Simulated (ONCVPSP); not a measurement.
# Md: related potentials compared, part 3 of 3

Aim: generate and test one potential in full, then change a few of its settings and see what happens to hardness, ghosts and transferability.

ONCVPSP 4.0.1; first potential revPBE, scalar-relativistic. Earlier steps stand in the parts before.

## (7) Variant: reference 5d10 5f12.5 6s2 6p6 6d0.5 7s2; waves 6s+7s: rc 2.50 bohr, ncon 4, nbas 8, qcut …

In full, the change is: reference 5d10 5f12.5 6s2 6p6 6d0.5 7s2; waves 6s+7s: rc 2.50 bohr, ncon 4, nbas 8, qcut 5.4 1/bohr, 2 projectors; 6p: rc 3.02 bohr, ncon 3, nbas 6, qcut 6.3 1/bohr, 2 projectors, debl 1.6 Ha; 5d+6d: rc 1.16 bohr, ncon 4, nbas 8, qcut 13.9 1/bohr, 2 projectors; 5f: rc 1.40 bohr, ncon 4, nbas 9, qcut 13.3 1/bohr, 2 projectors, debl 1.3 Ha; local potential polynomial inside 0.82 bohr (lpopt 3, dvloc0 1 Ha).

Md.dat

```
# ATOM AND REFERENCE CONFIGURATION
# atsym  z   nc   nv     iexc    psfile
  Md 101.00   12    6  -102130      upf
#
#   n    l    f
    1    0    2.00
    2    0    2.00
    2    1    6.00
    3    0    2.00
    3    1    6.00
    3    2   10.00
    4    0    2.00
    4    1    6.00
    4    2   10.00
    4    3   14.00
    5    0    2.00
    5    1    6.00
    5    2   10.00
    5    3   12.50
    6    0    2.00
    6    1    6.00
    6    2    0.50
    7    0    2.00
#
# PSEUDOPOTENTIAL AND OPTIMIZATION
# lmax
    3
#
#   l,   rc,      ep,       ncon, nbas, qcut
    0    2.50    0.00    4    8    5.40
    1    3.02    0.00    3    6    6.30
    2    1.16    0.00    4    8   13.90
    3    1.40    0.00    4    9   13.30
#
# LOCAL POTENTIAL
# lloc, lpopt,  rc(5),   dvloc0
    4    3    0.82    1.00
#
# VANDERBILT-KLEINMAN-BYLANDER PROJECTORs
# l, nproj, debl
    0    2    3.10
    1    2    1.60
    2    2    1.60
    3    2    1.30
#
# MODEL CORE CHARGE
# icmod, fcfact, rcfact
    1    0.40    0.00
#
# LOG DERIVATIVE ANALYSIS
# epsh1, epsh2, depsh
   -7.00    5.00    0.04
#
# OUTPUT GRID
# rlmax, drl
    6.00    0.01
#
# TEST CONFIGURATIONS
# ncnf
    4
# nvcnf
#   n    l    f
    6
    5    2   10.00
    5    3   13.00
    6    0    2.00
    6    1    6.00
    6    2    0.00
    7    0    2.00
#
    6
    5    2   10.00
    5    3   13.00
    6    0    2.00
    6    1    6.00
    6    2    0.00
    7    0    1.00
#
    6
    5    2   10.00
    5    3   13.00
    6    0    2.00
    6    1    6.00
    6    2    0.00
    7    0    0.00
#
    7
    5    2   10.00
    5    3   13.00
    6    0    2.00
    6    1    6.00
    6    2    0.00
    7    0    0.00
    7    1    1.00
#
```

Started as:

```sh
oncvpsp.x < Md.dat > Md.out
```

The output, Md.out (without the consistency checks and plot data):

```text
ONCVPSP  (Optimized Norm-Conservinng Vanderbilt PSeudopotential)
scalar-relativistic version 4.0.1

[... all-electron levels as in step 6 ...]

Begin loop to  construct optimized pseudo wave functions
and semi-local pseudopoentials for all angular momenta

Calculating optimized projector #   1

 for l=   0

    Fraction of norm inside rc  0.994469
    Optimizing pswf for qcut=   5.41 a_B^-1,  ecut=  14.61 Ha
    Residual kinetic energy error=  8.70D-08 Ha

    Energy error per electron        Cutoff
         Ha          eV             Ha
         0.01000     0.27211        3.65
         0.00100     0.02721        5.19
         0.00010     0.00272        9.22
         0.00001     0.00027       11.41

Calculating optimized projector #   2

 for l=   0

    Fraction of norm inside rc  0.172924
    Optimizing pswf for qcut=   5.41 a_B^-1,  ecut=  14.61 Ha
    Residual kinetic energy error=  1.16D-06 Ha

    Energy error per electron        Cutoff
         Ha          eV             Ha
         0.01000     0.27211        2.96
         0.00100     0.02721        7.49
         0.00010     0.00272       10.76
         0.00001     0.00027       12.95

   Wellstate for l =  1  n =  8
     eigenvalue =   0.6029
     asymptotic potential =   1.1029
     half-point radius =  6.3336

Calculating optimized projector #   1

 for l=   1

    Fraction of norm inside rc  0.983741
    Optimizing pswf for qcut=   6.31 a_B^-1,  ecut=  19.88 Ha
    Residual kinetic energy error=  1.48D-10 Ha

    Energy error per electron        Cutoff
         Ha          eV             Ha
         0.01000     0.27211        5.57
         0.00100     0.02721        7.35
         0.00010     0.00272        8.89
         0.00001     0.00027       10.27

Calculating optimized projector #   2

 for l=   1

    Fraction of norm inside rc  0.220734
    Optimizing pswf for qcut=   6.31 a_B^-1,  ecut=  19.88 Ha
    Residual kinetic energy error=  2.86D-10 Ha

    Energy error per electron        Cutoff
         Ha          eV             Ha
         0.01000     0.27211        4.70
         0.00100     0.02721        6.30
         0.00010     0.00272        7.57
         0.00001     0.00027       10.30

Calculating optimized projector #   1

 for l=   2

    Fraction of norm inside rc  0.943788
    Optimizing pswf for qcut=  13.90 a_B^-1,  ecut=  96.54 Ha
    Residual kinetic energy error=  1.55D-07 Ha

    Energy error per electron        Cutoff
         Ha          eV             Ha
         0.01000     0.27211       55.05
         0.00100     0.02721       66.13
         0.00010     0.00272       76.11
         0.00001     0.00027       84.19

Calculating optimized projector #   2

 for l=   2

    Fraction of norm inside rc  0.019712
    Optimizing pswf for qcut=  13.90 a_B^-1,  ecut=  96.54 Ha
    Residual kinetic energy error=  1.62D-08 Ha

    Energy error per electron        Cutoff
         Ha          eV             Ha
         0.01000     0.27211       38.49
         0.00100     0.02721       52.20
         0.00010     0.00272       63.73
         0.00001     0.00027       73.41

   Wellstate for l =  3  n =  6
     eigenvalue =   1.0060
     asymptotic potential =   1.5060
     half-point radius =  3.6458

Calculating optimized projector #   1

 for l=   3

    Fraction of norm inside rc  0.803869
    Optimizing pswf for qcut=  13.29 a_B^-1,  ecut=  88.35 Ha
    Residual kinetic energy error=  2.54D-07 Ha

    Energy error per electron        Cutoff
         Ha          eV             Ha
         0.01000     0.27211       56.03
         0.00100     0.02721       65.83
         0.00010     0.00272       73.34
         0.00001     0.00027       79.70

Calculating optimized projector #   2

 for l=   3

    Fraction of norm inside rc  0.064439
    Optimizing pswf for qcut=  13.29 a_B^-1,  ecut=  88.35 Ha
    Residual kinetic energy error=  8.86D-08 Ha

    Energy error per electron        Cutoff
         Ha          eV             Ha
         0.01000     0.27211       47.69
         0.00100     0.02721       59.86
         0.00010     0.00272       69.45
         0.00001     0.00027       77.04

Construct Vanderbilt / Kleinmman-Bylander projectors

B matrix Hermiticity error, ll=   0
   1   2    2.7182E-04

  Orthonormal projector coefficients  2.2198E+01  1.4680E+00

B matrix Hermiticity error, ll=   1
   1   2   -1.5699E-04

  Orthonormal projector coefficients  1.4899E+01  7.2333E-01

B matrix Hermiticity error, ll=   2
   1   2    9.8765E-04

  Orthonormal projector coefficients  8.1584E+00  1.8104E+00

B matrix Hermiticity error, ll=   3
   1   2    2.7088E-04

  Orthonormal projector coefficients  9.2446E+01 -2.1360E+00

Model core correction analysis
  based on d2Exc/dn_idn_j

d2excae - all-electron derivatives

   -2.560557D-02   -1.643565D-02   -7.963324D-03   -3.647074D-03
   -4.841857D-04   -5.458115D-04
   -1.643570D-02   -1.581068D-02   -1.452508D-02   -1.029805D-02
   -2.212673D-03   -1.239710D-03
   -7.963259D-03   -1.452307D-02   -2.194157D-02   -1.695833D-02
   -2.800582D-03   -1.026227D-03
   -3.647061D-03   -1.029147D-02   -1.696276D-02   -2.015504D-02
   -6.579960D-03   -2.591104D-03
   -4.842898D-04   -2.343355D-03   -2.864124D-03   -7.112808D-03
   -6.635267D-03   -5.415923D-03
   -5.459691D-04   -1.464114D-03   -1.125491D-03   -3.472242D-03
   -6.099323D-03   -6.358568D-03

d2excps - pseudofunction derivatives with no core correction

   -3.648466D-02   -2.031749D-02   -1.829940D-02   -6.645604D-03
   -8.111900D-04   -1.167486D-03
   -2.031762D-02   -1.880488D-02   -1.676182D-02   -1.251255D-02
   -2.331955D-03   -1.282955D-03
   -1.829944D-02   -1.675991D-02   -1.954027D-02   -1.429517D-02
   -2.744495D-03   -1.092417D-03
   -6.645644D-03   -1.250602D-02   -1.429952D-02   -1.841926D-02
   -6.403781D-03   -2.573493D-03
   -8.113057D-04   -2.462589D-03   -2.808019D-03   -6.936618D-03
   -6.690792D-03   -5.453809D-03
   -1.167658D-03   -1.507279D-03   -1.191287D-03   -3.454664D-03
   -6.136782D-03   -6.384996D-03

rms 2nd derivative error    3.468085E-03

Polynomial model core charge

d2excps - pseudofunction derivatives with core correction

   -2.472824D-02   -1.616311D-02   -1.307695D-02   -5.683400D-03
   -5.016160D-04   -7.739803D-04
   -1.616313D-02   -1.685718D-02   -1.514070D-02   -1.206121D-02
   -2.250134D-03   -1.167805D-03
   -1.307697D-02   -1.513882D-02   -1.555508D-02   -1.380283D-02
   -2.597807D-03   -7.889322D-04
   -5.683408D-03   -1.205468D-02   -1.380721D-02   -1.828637D-02
   -6.386392D-03   -2.540369D-03
   -5.017195D-04   -2.380769D-03   -2.661326D-03   -6.919227D-03
   -6.681783D-03   -5.442384D-03
   -7.741392D-04   -1.392128D-03   -8.881723D-04   -3.421540D-03
   -6.125357D-03   -6.361387D-03

rms 2nd derivative error    1.930545E-03

Pseudoatom total energy -489.526757

Diagnostic tests using Vanderbilt-Kleinman-Bylander pseudopotentials
  1 or more projectors used as specified by nproj input data

   l    rcore       rmatch      e in        delta e   norm test  slope test

   0   2.5108126   2.5870463  -2.3661387   0.0000011   1.0002350   1.0002137
   0   2.5108126   2.5870463  -0.1676181   0.0000002   1.0000193   1.0000144

   1   3.0223983   3.1141648  -0.9970734   0.0000005   1.0001309   1.0001254
   1   3.0223983   3.1141648   0.6029267   0.0000049   1.0000798   1.0000798

   2   1.1605792   1.1958169  -5.3128675   0.0000462   1.0004932   1.0005242
   2   1.1605792   1.1958169  -0.0346595   0.0000284   1.0003770   1.0003197

   3   1.4054330   1.4481050  -0.2939752  -0.0000117   1.0003178   1.0003098
   3   1.4054330   1.4481050   1.0060248  -0.0000074   1.0004712   1.0004712

 Testing for bound ghosts
   n   l    E NL Schr. Eq   E Basis Diag.   E Cutoff

       0                      -11.544684     42.28  WARNING - GHOST(-)
   1   0       -2.366138       -2.365978     42.28
   2   0       -0.167618       -0.160398     42.28

       1                       -5.213616     17.25  WARNING - GHOST(-)
   2   1       -0.997073       -0.996265     17.25

   3   2       -5.312821       -5.312820    257.68
   4   2       -0.034631        0.212487    257.68

   4   3       -0.293987       -0.292641    250.12

 Testing for highly-localized positive-energy ghosts
       l    <radius>/rc     E Basis Diag.   E Cutoff

       3        0.445766      128.914779    250.12  WARNING - GHOST(+)

Test configuration 0

   n   l     f        eae           eps        diff
   1   0  2.0000-5391.08324066
   2   0  2.0000-1046.04368023
   2   1  6.0000 -834.10122385
   3   0  2.0000 -271.70550201
   3   1  6.0000 -214.18947302
   3   2 10.0000 -171.93775541
   4   0  2.0000  -72.85179300
   4   1  6.0000  -54.17448469
   4   2 10.0000  -38.07088226
   4   3 14.0000  -21.89037504
   5   0  2.0000  -16.84851888
   5   1  6.0000  -10.85284604
   5   2 10.0000   -5.31286749   -5.31282131    4.62D-05
   5   3 12.5000   -0.29397519   -0.29398688   -1.17D-05
   6   0  2.0000   -2.36613875   -2.36613769    1.05D-06
   6   1  6.0000   -0.99707335   -0.99707284    5.13D-07
   6   2  0.5000   -0.03465952   -0.03463113    2.84D-05
   7   0  2.0000   -0.16761813   -0.16761794    1.95D-07

    Total energies and differences
      AE_ref= -3.56545909D+04  AE_tst= -3.56545909D+04  dif=  0.00D+00
      PS_ref= -4.89526757D+02  PS_tst= -4.89526757D+02  dif= -5.09D-11
      PSP excitation error=  5.09D-11

Test configuration 1

   n   l     f        eae           eps        diff
   1   0  2.0000-5390.97214720
   2   0  2.0000-1045.92837826
   2   1  6.0000 -833.98605865
   3   0  2.0000 -271.58515117
   3   1  6.0000 -214.06907634
   3   2 10.0000 -171.81754041
   4   0  2.0000  -72.73186524
   4   1  6.0000  -54.05470563
   4   2 10.0000  -37.95108801
   4   3 14.0000  -21.77005786
   5   0  2.0000  -16.72947024
   5   1  6.0000  -10.73554180
   5   2 10.0000   -5.19906219   -5.20188147   -2.82D-03
   5   3 13.0000   -0.19702401   -0.19885401   -1.83D-03
   6   0  2.0000   -2.27794650   -2.27350615    4.44D-03
   6   1  6.0000   -0.92718861   -0.92539971    1.79D-03
   7   0  2.0000   -0.14735633   -0.14726149    9.48D-05

    Total energies and differences
      AE_ref= -3.56545909D+04  AE_tst= -3.56547033D+04  dif= -1.12D-01
      PS_ref= -4.89526757D+02  PS_tst= -4.89638678D+02  dif= -1.12D-01
      PSP excitation error= -4.89D-04

Test configuration 2

   n   l     f        eae           eps        diff
   1   0  2.0000-5391.22584007
   2   0  2.0000-1046.18119519
   2   1  6.0000 -834.23887702
   3   0  2.0000 -271.83721845
   3   1  6.0000 -214.32113554
   3   2 10.0000 -172.06961588
   4   0  2.0000  -72.98403460
   4   1  6.0000  -54.30689096
   4   2 10.0000  -38.20326448
   4   3 14.0000  -22.02215642
   5   0  2.0000  -16.98173377
   5   1  6.0000  -10.98799686
   5   2 10.0000   -5.45184048   -5.45564985   -3.81D-03
   5   3 13.0000   -0.45037554   -0.45240423   -2.03D-03
   6   0  2.0000   -2.53289800   -2.52820303    4.69D-03
   6   1  6.0000   -1.18149539   -1.17928804    2.21D-03
   7   0  1.0000   -0.35019471   -0.35001689    1.78D-04

    Total energies and differences
      AE_ref= -3.56545909D+04  AE_tst= -3.56544572D+04  dif=  1.34D-01
      PS_ref= -4.89526757D+02  PS_tst= -4.89392524D+02  dif=  1.34D-01
      PSP excitation error= -5.44D-04

Test configuration 3

psatom: WARNING lschvkbb convergence error n,l,iter=   4   2   3
ea(ii),et,emin,emax -3.463113E-02 -3.809424E-02 -3.809424E-02 -3.809424E-02
run_config: WARNING for fully non-local PS atom, stg. 1
 WARNING no output for configuration 4

Test configuration 4

psatom: WARNING lschvkbb convergence error n,l,iter=   4   2   3
ea(ii),et,emin,emax -3.463113E-02 -3.809424E-02 -3.809424E-02 -3.809424E-02
run_config: WARNING for fully non-local PS atom, stg. 1
 WARNING no output for configuration 5
```

Wall time 7.5 s (1 thread, shared host).

2 tests gave no usable energy difference (5d10 5f13 6s2 6p6 6d0 7s0; 5d10 5f13 6s2 6p6 6d0 7s0 7p1).

Energies count from the reference configuration 5d10 5f12.5 6s2 6p6 6d0.5 7s2; the error is all-electron less pseudo.

| valence configuration | charge | ΔE all-electron (eV) | error AE − PS (meV) |
| --- | --- | --- | --- |
| 5d10 5f13 6s2 6p6 6d0 7s2 | 0 | -3.059 | -13 |
| 5d10 5f13 6s2 6p6 6d0 7s1 | +1 | 3.638 | -15 |

Compared with the first run, the loose cutoff goes from 73 Ha to 66 Ha, the largest error in the tests that it solved is -15 meV (5d10 5f13 6s2 6p6 6d0 7s1) and a bound ghost remains (s, p).

## (8) Results

This closing draws on all 3 parts.

Cutoffs, loose and tight: the cutoffs (Ha) at which the residual kinetic energy of the hardest occupied pseudo-wave falls to 1 and 0.1 mHa per electron; empty and scattering waves don't count. The number of plane waves in a given cell goes as the cutoff to the power 3/2; it is given for the loose cutoff, relative to the first potential. Test errors are all-electron less pseudo; runs with another core, reference, functional or relativity have tests of their own. The phase difference is the largest within 0.5 Ha of zero, over the channels with partial waves.

| change | outcome | cutoff, loose | cutoff, tight | plane waves, relative | bound ghosts | largest test error (meV) | phase difference near zero (rad) |
| --- | --- | --- | --- | --- | --- | --- | --- |
| first potential | generated | 73 Ha | 81 Ha | 1.00 | s, p | +140 | 0.001 |
| reference 5d10 5f12.5 6s2 6p6 6d0.5 7s2; waves 6s+7s: rc 2.15 bohr, ncon 5, nbas 9, qcut 5.4 1/bohr, 2 projectors; 5d+6d: rc 1.00 bohr, ncon 4, nbas 8, qcut 13.9 1/bohr, 2 projectors | generated | 73 Ha | 81 Ha | 1.00 | s, p | -18 (2 tests unsolved) | 0.001 |
| reference 5d10 5f12.5 6s2 6p6 6d0.5 7s2; waves 6s+7s: rc 2.50 bohr, ncon 4, nbas 8, qcut 5.4 1/bohr, 2 projectors; 6p: rc 3.02 bohr, ncon 3, nbas 6, qcut 6.3 1/bohr, 2 projectors, debl 1.6 Ha; 5d+6d: rc 1.16 bohr, ncon 4, nbas 8, qcut 13.9 1/bohr, 2 projectors; 5f: rc 1.40 bohr, ncon 4, nbas 9, qcut 13.3 1/bohr, 2 projectors, debl 1.3 Ha; local potential polynomial inside 0.82 bohr (lpopt 3, dvloc0 1 Ha) | generated | 66 Ha | 76 Ha | 0.86 | s, p | -15 (2 tests unsolved) | 0.001 |

What this shows: The softest is the variant "reference 5d10 5f12.5 6s2 6p6 6d0.5 7s2; waves 6s+7s: rc 2.50 bohr, ncon 4 …", at 66 Ha, though it has a bound ghost; the highest cutoff read, 73 Ha, costs 1.2 times the plane waves. 3 of the 3 potentials written have a bound ghost.

The first potential by itself. It has a bound ghost (s, p), a state that the atom doesn't have, and that rules the file out. By total energies transferability is poor: the largest error is 140 meV on 7.6 eV, for 5d10 5f12 6s2 6p6 7s2. The potential is very hard: the looser tolerance needs 73 Ha. At the looser tolerance the 5f wave is the slowest; 5d needs 62 Ha.
